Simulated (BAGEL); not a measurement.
# C2H4BFN− (SMILES [BH3-]C(F)C#N) at HF/STO-3G (density fitting with qzvpp-jkfit)

Aim: the vertical ionisation energy of C2H4BFN− at HF/STO-3G (density fitting with qzvpp-jkfit), from 2 runs. 

The calculation is run with BAGEL 1.2.2.

## (1) The system as given

C2H4BFN− has 9 atoms, charge -1, and is taken as a singlet. As SMILES, `[BH3-]C(F)C#N`. The coordinates come from a GFN2-xTB relaxation.

Bond lengths: B1–C2 1.686 Å, C2–F3 1.415 Å, C2–C4 1.420 Å, C4–N5 1.153 Å, B1–H6 1.213 Å, B1–H7 1.209 Å, B1–H8 1.206 Å, C2–H9 1.099 Å. Some angles: B1–C2–F3 113.7°, B1–C2–C4 109.9°, F3–C2–C4 109.3°, C2–C4–N5 177.2°, B1–C2–H9 109.5°, F3–C2–H9 105.0°, C4–C2–H9 109.3°, C2–B1–H6 106.2°, C2–B1–H7 107.1°, C2–B1–H8 110.0°.

## (2) A single-point energy at HF/STO-3G (density fitting with qzvpp-jkfit)

Input file hf.json:

```json
{ "bagel": [

{
  "title": "molecule",
  "basis": "sto-3g",
  "df_basis": "qzvpp-jkfit",
  "angstrom": true,
  "geometry": [
    { "atom": "B", "xyz": [   -0.479790,   -0.930760,   -0.336810 ] },
    { "atom": "C", "xyz": [    0.457770,    0.225470,    0.455810 ] },
    { "atom": "F", "xyz": [    1.850390,   -0.003100,    0.350120 ] },
    { "atom": "C", "xyz": [    0.154470,    1.519770,   -0.043480 ] },
    { "atom": "N", "xyz": [   -0.136530,    2.548170,   -0.475450 ] },
    { "atom": "H", "xyz": [   -1.636410,   -0.637310,   -0.116920 ] },
    { "atom": "H", "xyz": [   -0.211420,   -2.003380,    0.152660 ] },
    { "atom": "H", "xyz": [   -0.243940,   -0.911650,   -1.519040 ] },
    { "atom": "H", "xyz": [    0.245470,    0.192800,    1.533130 ] }
  ]
},
{
  "title": "hf",
  "charge": -1
},
{
  "title": "print",
  "file": "orbitals.molden",
  "orbitals": true
}

]}
```

Started as:

```
$ BAGEL_NUM_THREADS=1 BAGEL hf.json > hf.out
```

Output:

```text
* using 1 threads per process

  ===============================================================
  ===============================================================

  *** Geometry ***

  { "atom" : "B", "xyz" : [     -0.906672,     -1.758881,     -0.636479 ] },
  { "atom" : "C", "xyz" : [      0.865060,      0.426077,      0.861356 ] },
  { "atom" : "F", "xyz" : [      3.496730,     -0.005858,      0.661631 ] },
  { "atom" : "C", "xyz" : [      0.291906,      2.871949,     -0.082165 ] },
  { "atom" : "N", "xyz" : [     -0.258004,      4.815343,     -0.898470 ] },
  { "atom" : "H", "xyz" : [     -3.092367,     -1.204341,     -0.220947 ] },
  { "atom" : "H", "xyz" : [     -0.399526,     -3.785840,      0.288486 ] },
  { "atom" : "H", "xyz" : [     -0.460980,     -1.722769,     -2.870570 ] },
  { "atom" : "H", "xyz" : [      0.463871,      0.364339,      2.897196 ] },

  Number of auxiliary basis functions:      451

  Since a DF basis is specified, we compute 2- and 3-index integrals:
    o Being stored without compression. Storage requirement is 0.003 GB

  Number of basis functions:       29
  Number of electrons      :       37

    * METHOD: MOLECULE                             0.13

  *** RHF ***

  === Nuclear Repulsion ===
   145.6877727513

      * DIIS with orbital gradients will be used.

  === RHF iteration (sto-3g) ===
      0       -253.01094134          0.02716656           0.01
      1       -253.09274012          0.02159121           0.01
      2       -253.17187937          0.00263903           0.01
      3       -253.17384857          0.00053269           0.01
      4       -253.17398778          0.00013547           0.01
      5       -253.17399835          0.00005771           0.01
      6       -253.17400074          0.00002473           0.01
      7       -253.17400124          0.00000903           0.01
      8       -253.17400130          0.00000514           0.01
      9       -253.17400130          0.00000108           0.01
     10       -253.17400130          0.00000029           0.01
     11       -253.17400130          0.00000010           0.01
     12       -253.17400130          0.00000004           0.01
     13       -253.17400130          0.00000002           0.01
     14       -253.17400130          0.00000001           0.01
     15       -253.17400130          0.00000001           0.01
    * SCF iteration converged.

    * Permanent dipole moment:
           (   -1.181781,    -1.126492,    -0.922107) a.u.

    * METHOD: HF                                   0.26

    * METHOD: PRINT                                0.00

  ===============================================================
```

Wall time 0.65 s (1 thread of Arm Neoverse V2, shared host).

## (3) Doublet neutral C2H4BFN

Input file input.json:

```json
{ "bagel": [

{
  "title": "molecule",
  "basis": "sto-3g",
  "df_basis": "qzvpp-jkfit",
  "angstrom": "true",
  "geometry": [
    { "atom": "B", "xyz": [   -0.479790,   -0.930760,   -0.336810 ] },
    { "atom": "C", "xyz": [    0.457770,    0.225470,    0.455810 ] },
    { "atom": "F", "xyz": [    1.850390,   -0.003100,    0.350120 ] },
    { "atom": "C", "xyz": [    0.154470,    1.519770,   -0.043480 ] },
    { "atom": "N", "xyz": [   -0.136530,    2.548170,   -0.475450 ] },
    { "atom": "H", "xyz": [   -1.636410,   -0.637310,   -0.116920 ] },
    { "atom": "H", "xyz": [   -0.211420,   -2.003380,    0.152660 ] },
    { "atom": "H", "xyz": [   -0.243940,   -0.911650,   -1.519040 ] },
    { "atom": "H", "xyz": [    0.245470,    0.192800,    1.533130 ] }
  ]
},
{
  "title": "uhf",
  "nopen": 1
},
{
  "title": "print",
  "file": "orbitals.molden",
  "orbitals": "true"
}

]}
```

Started as:

```
$ BAGEL_NUM_THREADS=1 BAGEL input.json > input.out
```

Output:

```text
* using 1 threads per process

  ===============================================================
  ===============================================================

  *** Geometry ***

  { "atom" : "B", "xyz" : [     -0.906672,     -1.758881,     -0.636479 ] },
  { "atom" : "C", "xyz" : [      0.865060,      0.426077,      0.861356 ] },
  { "atom" : "F", "xyz" : [      3.496730,     -0.005858,      0.661631 ] },
  { "atom" : "C", "xyz" : [      0.291906,      2.871949,     -0.082165 ] },
  { "atom" : "N", "xyz" : [     -0.258004,      4.815343,     -0.898470 ] },
  { "atom" : "H", "xyz" : [     -3.092367,     -1.204341,     -0.220947 ] },
  { "atom" : "H", "xyz" : [     -0.399526,     -3.785840,      0.288486 ] },
  { "atom" : "H", "xyz" : [     -0.460980,     -1.722769,     -2.870570 ] },
  { "atom" : "H", "xyz" : [      0.463871,      0.364339,      2.897196 ] },

  Number of auxiliary basis functions:      451

  Since a DF basis is specified, we compute 2- and 3-index integrals:
    o Being stored without compression. Storage requirement is 0.003 GB

  Number of basis functions:       29
  Number of electrons      :       37

    * METHOD: MOLECULE                             0.13

  *** Open-shell HF ***

  === Nuclear Repulsion ===
   145.6877727513

      * DIIS with orbital gradients will be used.

  === UHF iteration (sto-3g) ===
      0       -252.86155382          0.06377300           0.03
      1       -252.96945186          0.05143038           0.03
      2       -253.00273306          0.04623058           0.03
      3       -253.09479556          0.00277810           0.03
      4       -253.09646681          0.00157347           0.03
      5       -253.09785544          0.00089144           0.03
      6       -253.09886915          0.00054152           0.03
      7       -253.09960560          0.00033268           0.03
      8       -253.10026466          0.00020052           0.03
      9       -253.10065887          0.00014182           0.03
[... 20 lines of this table left out ...]
     30       -253.10170763          0.00000005           0.03
     31       -253.10170763          0.00000003           0.03
     32       -253.10170763          0.00000002           0.03
     33       -253.10170763          0.00000001           0.03
    * SCF iteration converged.

    * S^2 (UHF) is 0.9637

    * Permanent dipole moment:
           (   -0.559521,    -0.286246,    -0.897905) a.u.

    * METHOD: UHF                                  0.97

    * METHOD: PRINT                                0.00

  ===============================================================
```

Run time: 1.4 s. Hardware: 1 thread of Arm Neoverse V2, shared host.

## (4) What came out

Level: HF/STO-3G (density fitting with qzvpp-jkfit).

| quantity | value |
| --- | --- |
| singlet C2H4BFN−: total energy | -253.17400 Eh |
| singlet C2H4BFN−: HOMO energy | -2.99 eV |
| singlet C2H4BFN−: LUMO energy | 14.41 eV |
| singlet C2H4BFN−: HOMO–LUMO gap (to an unbound level, set by the basis) | 17.41 eV |
| doublet neutral C2H4BFN: total energy | -253.10171 Eh |
| doublet neutral C2H4BFN: dipole moment | 2.79 D |
| doublet neutral C2H4BFN: ⟨S²⟩ | 0.964 |
| vertical ionisation energy (to the doublet neutral) | 1.967 eV |

The vertical ionisation energy comes to 1.97 eV (190 kJ/mol). The negative HOMO energy of the first species, 2.99 eV, lies 1.03 eV above that difference. In a minimal basis such a difference can be off by several eV, whatever the method. ⟨S²⟩ (doublet neutral C2H4BFN) is 0.96 where a pure doublet has 0.75: the reference is spin-contaminated.
